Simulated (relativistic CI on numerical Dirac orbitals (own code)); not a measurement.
# As¹⁴⁺: one ion under different settings

How much do the settings matter for As¹⁴⁺? One ion, several inputs.

Method: Dirac-Coulomb-Breit CI, KLI orbitals optimised for each configuration, model QED (radiative potential, 1s self-energy scaled to tabulated hydrogen-like ionisation energies), numerical settings as typed. Code: relativistic CI on numerical Dirac orbitals (own code) version 3.

## (1) The atom as given

| Quantity | Value |
| --- | --- |
| ion | As¹⁴⁺ (As XV) |
| nuclear charge | 33 |
| electrons | 19 |
| isotope | A = 75 |

## (2) Usual settings

Settings, as recorded:

```ini
atom As  Z=33  charge=14  electrons=19
nucleus A=75  rms_radius_fm=4.0968
hamiltonian dirac-coulomb  breit=on  qed=on  c_scale=1
orbitals kli  potential=per-configuration
slater_scale 1
correlation none
mixing on
grid step=0.0125 r_max=6.9
scf mixing=0.4 start=green max_iterations=150 tolerance=2e-08 node_fill=0.05
configurations
  [Ar] 3d
  [Ne] 3s2 3p5 3d2
  [Ne] 3s2 3p4 3d3
end
```

Run with:

```sh
python run_levels.py task.json out
```

task.json lists these runs, among others, and the program works through them in turn.

From the run's result record (rounded, not every field):

```text
{
  "status": "converged",
  "levels [i, E_cm, J2, conf, term, w_term, w_jj]": [
    [0, 0, 3, "3p6 3d", "2D", 0.9787, 0.9787],
    [1, 9278.3314, 5, "3p6 3d", "2D", 0.9788, 0.9788],
    [2, 649555.93, 1, "3p5 3d2", "4D*", 0.9901, 0.6135],
    [3, 652957.69, 3, "3p5 3d2", "4D*", 0.9553, 0.4499],
    [4, 658722.77, 5, "3p5 3d2", "4D*", 0.9139, 0.6941],
    [5, 667135.16, 7, "3p5 3d2", "4D*", 0.8986, 0.4689],
    [6, 687743.28, 11, "3p5 3d2", "4G*", 0.9955, 0.7439],
    [7, 688544.34, 9, "3p5 3d2", "4G*", 0.8422, 0.9051],
    [8, 692081.4, 7, "3p5 3d2", "4G*", 0.7069, 0.5435],
    [9, 694596.08, 5, "3p5 3d2", "4G*", 0.3039, 0.6671],
    [10, 698581.74, 5, "3p5 3d2", "4P*", 0.6794, 0.7201],
    [11, 705712.74, 3, "3p5 3d2", "4P*", 0.8367, 0.4327],
    [12, 708881.57, 3, "3p5 3d2", "4F*", 0.5323, 0.5301],
    [13, 714563.88, 1, "3p5 3d2", "4P*", 0.8906, 0.6231],
    "... 16 more rows left out ..."
  ],
  "total_energy [Ha]": -2166.3300185,
  "n_levels_all": 308,
  "overlap": 3.67335e-12,
  "scf_iterations": [10, 10, 10],
  "orbital_energies [Ha]": {"1s": -448.139, "2s": -72.6944, "2p1/2": -66.9352, "2p3/2": -65.5856, "3s": -22.3255, "3p1/2": -20.3597, "3p3/2": -20.1097, "3d3/2": -16.9516, "3d5/2": -16.9036},
  "configurations [conf, odd, states, E_av_Ha, breit_Ha, qed_Ha]": [
    ["3p6 3d", 0, 10, -2167.883276, 1.048, 0.7124],
    ["3p5 3d2", 1, 270, -2164.571385, 1.039, 0.7122],
    ["3p4 3d3", 0, 1800, -2161.160704, 1.031, 0.712]
  ],
  "scf_steps of the first configuration [iteration, E_Ha, residual, outer_eigenvalue_Ha]": [
    [1, -2142.793303, 3.35, -28],
    [2, -2160.708685, 1.81, -22.25],
    [3, -2167.868967, 0.0747, -16.88],
    [4, -2167.877024, 0.0532, -17.07],
    [5, -2167.88327, 0.000853, -16.91],
    [6, -2167.883271, 0.000735, -16.91],
    [7, -2167.883276, 5.24e-06, -16.9],
    [8, -2167.883276, 7.79e-08, -16.9],
    [9, -2167.883276, 2.83e-07, -16.9],
    [10, -2167.883276, 8.17e-10, -16.9]
  ]
}
```

It took 0.12 s on 1 thread of Neoverse-V2, shared host.

## (3) Start potential previous, Slater scale 1.2, iteration limit 20

Settings, as recorded:

```ini
atom As  Z=33  charge=14  electrons=19
nucleus A=75  rms_radius_fm=4.0968
hamiltonian dirac-coulomb  breit=on  qed=on  c_scale=1
orbitals kli  potential=per-configuration
slater_scale 1.2
correlation none
mixing on
grid step=0.0125 r_max=6.9
scf mixing=0.4 start=previous max_iterations=20 tolerance=2e-08 node_fill=0.05
configurations
  [Ar] 3d
  [Ne] 3s2 3p5 3d2
  [Ne] 3s2 3p4 3d3
end
```

Result record:

```text
{
  "status": "converged",
  "levels [i, E_cm, J2, conf, term, w_term]": [
    [0, 0, 3, "3p6 3d", "2D", 0.9719],
    [1, 9289.4549, 5, "3p6 3d", "2D", 0.9721],
    [2, 644301.11, 1, "3p5 3d2", "4D*", 0.9924],
    [3, 647897.1, 3, "3p5 3d2", "4D*", 0.9661],
    [4, 653954.65, 5, "3p5 3d2", "4D*", 0.9343],
    [5, 662756.62, 7, "3p5 3d2", "4D*", 0.9248],
    [6, 689001.3, 11, "3p5 3d2", "4G*", 0.9969],
    [7, 690493.47, 9, "3p5 3d2", "4G*", 0.8622],
    "... 22 more rows left out ..."
  ],
  "total_energy [Ha]": -2166.399034,
  "n_levels_all": 308,
  "overlap": 3.67505e-12,
  "scf_iterations": [10, 7, 7],
  "orbital_energies [Ha]": {"1s": -448.139, "2s": -72.6944, "2p1/2": -66.9352, "2p3/2": -65.5856, "3s": -22.3255, "3p1/2": -20.3597, "3p3/2": -20.1097, "3d3/2": -16.9516, "3d5/2": -16.9036},
  "configurations [conf, odd, states, E_av_Ha, breit_Ha, qed_Ha]": [
    ["3p6 3d", 0, 10, -2167.883276, 1.048, 0.7124],
    ["3p5 3d2", 1, 270, -2164.571385, 1.039, 0.7122],
    ["3p4 3d3", 0, 1800, -2161.160704, 1.031, 0.712]
  ],
  "scf_steps of the first configuration [iteration, E_Ha, residual, outer_eigenvalue_Ha]": [
    [1, -2155.618483, 2.88, -12.68],
    [2, -2164.801077, 1.37, -14.45],
    [3, -2167.878578, 0.0355, -16.88],
    [4, -2167.881908, 0.0122, -16.92],
    [5, -2167.883274, 0.00174, -16.9],
    [6, -2167.883275, 0.000188, -16.9],
    [7, -2167.883276, 2.91e-05, -16.9],
    [8, -2167.883276, 2.57e-07, -16.9],
    [9, -2167.883276, 1.09e-07, -16.9],
    [10, -2167.883276, 1.31e-09, -16.9]
  ]
}
```

Run time: 0.11 s. Hardware: 1 thread of Neoverse-V2, shared host.

## (4) Tolerance 1e-05, end of the grid 4.83

Settings, as recorded:

```ini
atom As  Z=33  charge=14  electrons=19
nucleus A=75  rms_radius_fm=4.0968
hamiltonian dirac-coulomb  breit=on  qed=on  c_scale=1
orbitals kli  potential=per-configuration
slater_scale 1
correlation none
mixing on
grid step=0.0125 r_max=4.83
scf mixing=0.4 start=green max_iterations=150 tolerance=1e-05 node_fill=0.05
configurations
  [Ar] 3d
  [Ne] 3s2 3p5 3d2
  [Ne] 3s2 3p4 3d3
end
```

Result record:

```text
{
  "status": "converged",
  "levels [i, E_cm, J2, conf, term, w_term]": [
    [0, 0, 3, "3p6 3d", "2D", 0.9787],
    [1, 9278.3385, 5, "3p6 3d", "2D", 0.9788],
    [2, 649555.87, 1, "3p5 3d2", "4D*", 0.9901],
    [3, 652957.63, 3, "3p5 3d2", "4D*", 0.9553],
    [4, 658722.72, 5, "3p5 3d2", "4D*", 0.9139],
    [5, 667135.1, 7, "3p5 3d2", "4D*", 0.8986],
    [6, 687743.22, 11, "3p5 3d2", "4G*", 0.9955],
    [7, 688544.29, 9, "3p5 3d2", "4G*", 0.8422],
    "... 22 more rows left out ..."
  ],
  "total_energy [Ha]": -2166.3300183,
  "n_levels_all": 308,
  "overlap": 3.67314e-12,
  "scf_iterations": [7, 8, 8],
  "orbital_energies [Ha]": {"1s": -448.139, "2s": -72.6944, "2p1/2": -66.9352, "2p3/2": -65.5856, "3s": -22.3254, "3p1/2": -20.3596, "3p3/2": -20.1097, "3d3/2": -16.9515, "3d5/2": -16.9036},
  "configurations [conf, odd, states, E_av_Ha, breit_Ha, qed_Ha]": [
    ["3p6 3d", 0, 10, -2167.883276, 1.048, 0.7124],
    ["3p5 3d2", 1, 270, -2164.571385, 1.039, 0.7122],
    ["3p4 3d3", 0, 1800, -2161.160704, 1.031, 0.712]
  ],
  "scf_steps of the first configuration [iteration, E_Ha, residual, outer_eigenvalue_Ha]": [
    [1, -2142.793303, 3.35, -28],
    [2, -2160.708685, 1.81, -22.25],
    [3, -2167.868946, 0.0747, -16.88],
    [4, -2167.876967, 0.0535, -17.07],
    [5, -2167.883268, 0.000955, -16.91],
    [6, -2167.883271, 0.00073, -16.91],
    [7, -2167.883276, 5.17e-06, -16.9]
  ]
}
```

Run time: 0.13 s. Hardware: 1 thread of Neoverse-V2, shared host.

## (5) Breit term off, QED terms off, potential mixing 0.1

Settings, as recorded:

```ini
atom As  Z=33  charge=14  electrons=19
nucleus A=75  rms_radius_fm=4.0968
hamiltonian dirac-coulomb  breit=off  qed=off  c_scale=1
orbitals kli  potential=per-configuration
slater_scale 1
correlation none
mixing on
grid step=0.0125 r_max=6.9
scf mixing=0.1 start=green max_iterations=150 tolerance=2e-08 node_fill=0.05
configurations
  [Ar] 3d
  [Ne] 3s2 3p5 3d2
  [Ne] 3s2 3p4 3d3
end
```

Result record:

```text
{
  "status": "converged",
  "levels [i, E_cm, J2, conf, term, w_term]": [
    [0, 0, 3, "3p6 3d", "2D", 0.9788],
    [1, 9873.7321, 5, "3p6 3d", "2D", 0.9789],
    [2, 650792.42, 1, "3p5 3d2", "4D*", 0.9895],
    [3, 654311.47, 3, "3p5 3d2", "4D*", 0.9528],
    [4, 660357.13, 5, "3p5 3d2", "4D*", 0.91],
    [5, 669336.63, 7, "3p5 3d2", "4D*", 0.8938],
    [6, 690226.83, 11, "3p5 3d2", "4G*", 0.9952],
    [7, 690476.94, 9, "3p5 3d2", "4G*", 0.8401],
    "... 22 more rows left out ..."
  ],
  "total_energy [Ha]": -2168.0913539,
  "n_levels_all": 308,
  "overlap": 3.67356e-12,
  "scf_iterations": [11, 11, 11],
  "orbital_energies [Ha]": {"1s": -448.139, "2s": -72.6944, "2p1/2": -66.9352, "2p3/2": -65.5856, "3s": -22.3255, "3p1/2": -20.3597, "3p3/2": -20.1097, "3d3/2": -16.9516, "3d5/2": -16.9036},
  "configurations [conf, odd, states, E_av_Ha, breit_Ha, qed_Ha]": [
    ["3p6 3d", 0, 10, -2167.883276, 0, 0],
    ["3p5 3d2", 1, 270, -2164.571385, 0, 0],
    ["3p4 3d3", 0, 1800, -2161.160704, 0, 0]
  ],
  "scf_steps of the first configuration [iteration, E_Ha, residual, outer_eigenvalue_Ha]": [
    [1, -2142.793303, 3.35, -28],
    [2, -2148.135279, 2.98, -26.48],
    [3, -2167.840006, 0.132, -16.86],
    [4, -2167.879011, 0.0471, -17.08],
    [5, -2167.882671, 0.0181, -16.85],
    [6, -2167.883234, 0.00296, -16.92],
    [7, -2167.883278, 0.000328, -16.9],
    [8, -2167.883275, 1.8e-05, -16.9],
    [9, -2167.883276, 3.22e-07, -16.9],
    [10, -2167.883276, 1.44e-06, -16.9],
    [11, -2167.883276, 3.51e-09, -16.9]
  ]
}
```

Wall time 0.097 s (1 thread of Neoverse-V2, shared host).

## (6) Node fill 0

Settings, as recorded:

```ini
atom As  Z=33  charge=14  electrons=19
nucleus A=75  rms_radius_fm=4.0968
hamiltonian dirac-coulomb  breit=on  qed=on  c_scale=1
orbitals kli  potential=per-configuration
slater_scale 1
correlation none
mixing on
grid step=0.0125 r_max=6.9
scf mixing=0.4 start=green max_iterations=150 tolerance=2e-08 node_fill=0
configurations
  [Ar] 3d
  [Ne] 3s2 3p5 3d2
  [Ne] 3s2 3p4 3d3
end
```

Result record:

```text
{
  "status": "converged",
  "levels [i, E_cm, J2, conf, term, w_term]": [
    [0, 0, 3, "3p6 3d", "2D", 0.9786],
    [1, 9259.57, 5, "3p6 3d", "2D", 0.9788],
    [2, 649507, 1, "3p5 3d2", "4D*", 0.9902],
    [3, 652905.95, 3, "3p5 3d2", "4D*", 0.9554],
    [4, 658665.24, 5, "3p5 3d2", "4D*", 0.9141],
    [5, 667069.31, 7, "3p5 3d2", "4D*", 0.8988],
    [6, 687689.22, 11, "3p5 3d2", "4G*", 0.9956],
    [7, 688502.93, 9, "3p5 3d2", "4G*", 0.8424],
    "... 22 more rows left out ..."
  ],
  "total_energy [Ha]": -2166.3282692,
  "n_levels_all": 308,
  "overlap": 3.74963e-12,
  "scf_iterations": [10, 10, 10],
  "orbital_energies [Ha]": {"1s": -448.375, "2s": -72.787, "2p1/2": -67.0396, "2p3/2": -65.6881, "3s": -22.3346, "3p1/2": -20.3716, "3p3/2": -20.121, "3d3/2": -16.9683, "3d5/2": -16.92},
  "configurations [conf, odd, states, E_av_Ha, breit_Ha, qed_Ha]": [
    ["3p6 3d", 0, 10, -2167.882456, 1.049, 0.7125],
    ["3p5 3d2", 1, 270, -2164.570654, 1.04, 0.7123],
    ["3p4 3d3", 0, 1800, -2161.160062, 1.032, 0.7122]
  ],
  "scf_steps of the first configuration [iteration, E_Ha, residual, outer_eigenvalue_Ha]": [
    [1, -2142.793303, 3.34, -28],
    [2, -2160.661298, 1.81, -22.25],
    [3, -2167.872719, 0.0748, -16.89],
    [4, -2167.874053, 0.0506, -17.08],
    [5, -2167.882436, 0.000798, -16.92],
    [6, -2167.882413, 0.000779, -16.92],
    [7, -2167.882457, 1.06e-05, -16.92],
    [8, -2167.882456, 1.99e-07, -16.92],
    [9, -2167.882456, 2.36e-07, -16.92],
    [10, -2167.882456, 1.01e-09, -16.92]
  ]
}
```

Run time: 0.12 s. Hardware: 1 thread of Neoverse-V2, shared host.

## (7) The runs side by side

| setting | total energy less usual (Ha) | largest shift of a level among the lowest eight of both runs, same label and place (cm⁻¹) | SCF iterations | time | lowest level | kind of change |
| --- | --- | --- | --- | --- | --- | --- |
| usual | 0 | 0 | 30 | 0.12 s | 3d 2D3/2 | - |
| start potential previous, Slater scale 1.2, iteration limit 20 | -0.069 | 5250 | 24 | 0.11 s | 3d 2D3/2 | model term |
| tolerance 1e-05, end of the grid 4.83 | 2.58e-07 | 0.0567 | 23 | 0.13 s | 3d 2D3/2 | numerical |
| Breit term off, QED terms off, potential mixing 0.1 | -1.76 | 2480 | 33 | 0.097 s | 3d 2D3/2 | model term |
| node fill 0 | 0.00175 | 65.8 | 30 | 0.12 s | 3d 2D3/2 | numerical |

## (8) What came out

```
                    quantity          value
lowest level, usual settings       3d 2D3/2
                total energy  -2166.3300 Ha
            first excitation    9278.3 cm⁻¹
```

What this shows: Among the runs whose levels can be followed, they move most under «start potential previous, Slater scale 1.2, iteration limit 20» (model term), by up to 5250 cm⁻¹. No visible change in the result comes from «tolerance 1e-05, end of the grid 4.83». Only the listed configurations are in the model.
